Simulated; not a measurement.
# LaCO: a single-point run

Aim: a sound single-point run of LaCO. The structure is shown as the input types it.

Method: density functional or hybrid calculation with the settings of its input, plane waves (as first typed).

2 further runs of the same task are left out: 1 for a known fault of the program, 1 that didn't finish.

## Step 1: The system as given

The structure is monoclinic, space group C2/m (No. 12). The conventional cell has a = 7.087 Å, b = 4.003 Å, c = 7.351 Å, α = 90.00°, β = 95.48°, γ = 90.00°. La (site symmetry m) has 4 O at 2.40 to 2.43 Å as nearest neighbours. Around C (site symmetry m) lie 1 C at 1.25 Å. Around O (site symmetry m) lie 4 La at 2.40 to 2.43 Å.

As a file:

```
La C O
1.0
     3.54340   -2.00136   -0.00536
     3.54340    2.00136   -0.00536
    -0.69094    0.00000    7.31873
La C O
2 2 2
Cartesian
  2.0373 0.0000 2.1357
  4.3585 0.0000 5.1723
  -0.3535 0.0000 6.7927
  6.7494 0.0000 0.5153
  4.3612 0.0000 2.7698
  2.0346 0.0000 4.5382
```

## Step 2: The calculation

The input, input.yaml:

```yaml
crystal:
  lattice:
    - [3.5433982095, -2.0013564532, -0.0053611287]
    - [3.5433982095, 2.0013564532, -0.0053611287]
    - [-0.6909351094, 0.0, 7.3187322166]
  atoms:
    - { symbol: La, position: [0.3159777042, 0.3159777042, 0.2922733546] }
    - { symbol: La, position: [0.6840222958, 0.6840222958, 0.7077266454] }
    - { symbol: C, position: [0.040613478, 0.040613478, 0.9281874515] }
    - { symbol: C, position: [0.959386522, 0.959386522, 0.0718125485] }
    - { symbol: O, position: [0.6523909584, 0.6523909584, 0.3794076114] }
    - { symbol: O, position: [0.3476090416, 0.3476090416, 0.6205923886] }
kpoints:
  mp_grid: { grid: [6, 6, 2] }
hamiltonian:
  xc: r2scan
scf:
  occupations: { method: fixed }
  n_extra_bands: 5
  max_iter: 59
output:
  forces: true
  stress: true
  eigenvalues: true
basis:
  ecutwfc: 40
```

On the command line:

```
$ dft run input.yaml --threads 4 --pin off --max-ram 4608MiB --backend cpu --events-out ev --progress --plain --runs-dir out
```

What happens when this is run?

The program finished normally, with warnings (cutoff below recommended, metallic iterate). It gives a pressure of -403 GPa and a largest force of 63.8 eV/Å, which is large.

In the input, basis.ecutwfc is 40. With so few plane waves the basis is incomplete by a wide margin. The potentials' recommended cutoff is 500 eV.

To check: delete basis.ecutwfc (the default then holds).

Of two timed runs behind this (inputs of 6 atoms), the shorter took 1.1 s of wall time and the longer 7.6 s, on 4 threads of Arm Neoverse N1. Among them: r2SCAN single point, 7.6 s. The hosts were shared, and the program was a development build.
